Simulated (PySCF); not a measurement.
**C2H8BN (SMILES CB(C)N): HF/STO-3G**

What is the vertical singlet–triplet gap of C2H8BN at HF/STO-3G? Input form: a Python script.

The results are computed with PySCF 2.14.0.

### Step 1. Starting point

C2H8BN has 12 atoms, charge 0, and is taken as a singlet. As SMILES, `CB(C)N`. The coordinates come from a GFN2-xTB relaxation.

Bond lengths: B1–C2 1.589 Å, B1–C6 1.589 Å, B1–N10 1.385 Å, C2–H3 1.088 Å, C2–H4 1.089 Å, C2–H5 1.088 Å, C6–H7 1.088 Å, C6–H8 1.089 Å, C6–H9 1.087 Å, N10–H11 1.006 Å, N10–H12 1.006 Å. Some angles: C2–B1–C6 120.9°, C2–B1–N10 119.7°, C6–B1–N10 119.4°, B1–C2–H3 113.2°, B1–C2–H4 110.5°, B1–C2–H5 111.6°, B1–C6–H7 113.0°, B1–C6–H8 110.1°, B1–C6–H9 112.2°, B1–N10–H11 123.8°.

### Step 2. A single-point energy at HF/STO-3G

File job.py:

```python
# BMe2(NH2)
from pyscf import gto, scf

mol = gto.M(
    atom=[
    ('B', (-0.092700, -0.163590, 0.003480)),
    ('C', (1.494950, -0.179180, 0.058100)),
    ('H', (1.918910, -1.170640, -0.085610)),
    ('H', (1.847800, 0.185630, 1.021340)),
    ('H', (1.928460, 0.476830, -0.693550)),
    ('C', (-0.893300, 1.208630, -0.040140)),
    ('H', (-1.936190, 1.102440, 0.251440)),
    ('H', (-0.885510, 1.614410, -1.050990)),
    ('H', (-0.445630, 1.965860, 0.599020)),
    ('N', (-0.790740, -1.359470, -0.015460)),
    ('H', (-0.350800, -2.264440, -0.006280)),
    ('H', (-1.795250, -1.416480, -0.041350)),
],
    basis='sto-3g',
    verbose=3,
    charge=0,
    max_memory=1860,
)

hf = scf.RHF(mol)
hf.conv_tol = 1e-10
hf.kernel()
if not hf.converged:
    hf = hf.newton().run(hf.mo_coeff, hf.mo_occ)

e_tot = hf.e_tot
print('Final energy', e_tot)
```

Run with:

```console
$ OMP_NUM_THREADS=1 python job.py
```

What it wrote:

```text
converged SCF energy = -157.653126326181
Final energy -157.65312632618122
```

Wall time 0.56 s (1 thread of Arm Neoverse V2, shared host); peak memory 0.1 GiB.

### Step 3. The triplet

File calc.py:

```python
from pyscf import gto, scf

mol = gto.M(
    atom='''
B     -0.092700    -0.163590     0.003480
C      1.494950    -0.179180     0.058100
H      1.918910    -1.170640    -0.085610
H      1.847800     0.185630     1.021340
H      1.928460     0.476830    -0.693550
C     -0.893300     1.208630    -0.040140
H     -1.936190     1.102440     0.251440
H     -0.885510     1.614410    -1.050990
H     -0.445630     1.965860     0.599020
N     -0.790740    -1.359470    -0.015460
H     -0.350800    -2.264440    -0.006280
H     -1.795250    -1.416480    -0.041350
''',
    basis='sto-3g',
    verbose=4,
    spin=2,
    max_memory=1860,
    charge=0,
)

calc0 = scf.UHF(mol)
calc0.conv_tol = 1e-10
calc0.kernel()
if not calc0.converged:
    calc0 = calc0.newton().run(calc0.mo_coeff, calc0.mo_occ)

etot = calc0.e_tot
print(f'total energy: {etot:.8f} hartree')
```

Run with:

```console
$ OMP_NUM_THREADS=1 python calc.py
```

What it wrote:

```text
PySCF version 2.14.0

[INPUT] num. atoms = 12
[INPUT] num. electrons = 32
[INPUT] charge = 0
[INPUT] spin (= nelec alpha-beta = 2S) = 2
[INPUT] symmetry False subgroup None
[INPUT] Mole.unit = angstrom
[INPUT] Symbol           X                Y                Z      unit          X                Y                Z       unit  Magmom
[INPUT]  1 B     -0.092700000000  -0.163590000000   0.003480000000 AA   -0.175177611747  -0.309140296718   0.006576246913 Bohr   0.0
[INPUT]  2 C      1.494950000000  -0.179180000000   0.058100000000 AA    2.825046069919  -0.338601127000   0.109793087837 Bohr   0.0
[INPUT]  3 H      1.918910000000  -1.170640000000  -0.085610000000 AA    3.626214357689  -2.212188990461  -0.161779453524 Bohr   0.0
[INPUT]  4 H      1.847800000000   0.185630000000   1.021340000000 AA    3.491835932971   0.350789860503   1.930052880063 Bohr   0.0
[INPUT]  5 H      1.928460000000   0.476830000000  -0.693550000000 AA    3.644261242179   0.901078107976  -1.310619553692 Bohr   0.0
[INPUT]  6 C     -0.893300000000   1.208630000000  -0.040140000000 AA   -1.688092347074   2.283979685933  -0.075853606640 Bohr   0.0
[INPUT]  7 H     -1.936190000000   1.102440000000   0.251440000000 AA   -3.658868825122   2.083309668766   0.475152736761 Bohr   0.0
[INPUT]  8 H     -0.885510000000   1.614410000000  -1.050990000000 AA   -1.673371380564   3.050792752759  -1.986083259657 Bohr   0.0
[INPUT]  9 H     -0.445630000000   1.965860000000   0.599020000000 AA   -0.842118652890   3.714936999237   1.131983743137 Bohr   0.0
[INPUT] 10 N     -0.790740000000  -1.359470000000  -0.015460000000 AA   -1.494282035739  -2.569025974562  -0.029215165886 Bohr   0.0
[INPUT] 11 H     -0.350800000000  -2.264440000000  -0.006280000000 AA   -0.662915924497  -4.279171425510  -0.011867480062 Bohr   0.0
[INPUT] 12 H     -1.795250000000  -1.416480000000  -0.041350000000 AA   -3.392530825125  -2.676759260924  -0.078140175251 Bohr   0.0

[... 27 lines left out ...]
[... the frontier-level lines of each cycle are left out ...]
[... 5 lines left out ...]
[... 75 lines left out ...]
SCF not converged.
SCF energy = -157.310711823369 after 50 cycles  <S^2> = 2.0071118  2S+1 = 3.0047375
[... 1 line left out ...]
******** <class 'pyscf.soscf.newton_ah.SecondOrderUHF'> ********
method = SecondOrderUHF
initial guess = minao
damping factor = 0
level_shift factor = 0
DIIS = <class 'pyscf.scf.diis.CDIIS'>
diis_start_cycle = 1
diis_space = 8
diis_damp = 0
SCF conv_tol = 1e-10
SCF conv_tol_grad = None
SCF max_cycles = 50
direct_scf = True
direct_scf_tol = 1e-13
number electrons alpha = 17  beta = 15
******** <class 'pyscf.scf.uhf.UHF'> Newton solver flags ********
SCF tol = 1e-10
conv_tol_grad = None
max. SCF cycles = 50
direct_scf = True
direct_scf_tol = 1e-13
max_cycle_inner = 12
max_stepsize = 0.05
ah_start_tol = 1e+09
ah_level_shift = 0
ah_conv_tol = 1e-12
ah_lindep = 1e-14
ah_start_cycle = 1
ah_max_cycle = 40
ah_grad_trust_region = 2.5
kf_interval = 4
kf_trust_region = 5
canonicalization = True
Set conv_tol_grad to 1e-05
Initial guess E= -157.310711823369  |g|= 0.0028067
macro= 0  E= -157.315556253415  delta_E= -0.00484443  |g|= 0.014885  3 KF 15 JK
macro= 1  E= -157.385867863246  delta_E= -0.0703116  |g|= 0.0727834  3 KF 20 JK
macro= 2  E= -157.391984985774  delta_E= -0.00611712  |g|= 0.00914583  3 KF 9 JK
macro= 3  E= -157.39198658028  delta_E= -1.59451e-06  |g|= 0.000104865  2 KF 8 JK
macro= 4  E= -157.39198658028  delta_E= -2.27374e-13  |g|= 3.16853e-06  1 KF 2 JK
Canonicalize SCF orbitals
macro X = 5  E=-157.39198658028  |g|= 3.16853e-06  total 13 KF 60 JK
converged SCF energy = -157.39198658028  <S^2> = 2.0209862  2S+1 = 3.0139583
total energy: -157.39198658 hartree
```

Run time: 0.88 s. Hardware: 1 thread of Arm Neoverse V2, shared host; peak memory 0.12 GiB.

### Step 4. Outcome

At HF/STO-3G:

| quantity | value |
| --- | --- |
| singlet: total energy | -157.65313 Eh |
| singlet: dipole moment | 1.41 D |
| singlet: HOMO energy | -9.87 eV |
| singlet: LUMO energy | 9.42 eV |
| singlet: HOMO–LUMO gap | 19.29 eV |
| triplet: total energy | -157.39199 Eh |
| triplet: dipole moment | 6.22 D |
| triplet: HOMO energy (highest over α and β) | -1.83 eV |
| triplet: LUMO energy (lowest over α and β) | 3.00 eV |
| triplet: ⟨S²⟩ | 2.021 |
| vertical energy of the triplet above the singlet | 7.106 eV |

At this shape the triplet lies 7.11 eV (686 kJ/mol) above the singlet. In a minimal basis such a difference can be off by several eV, whatever the method.
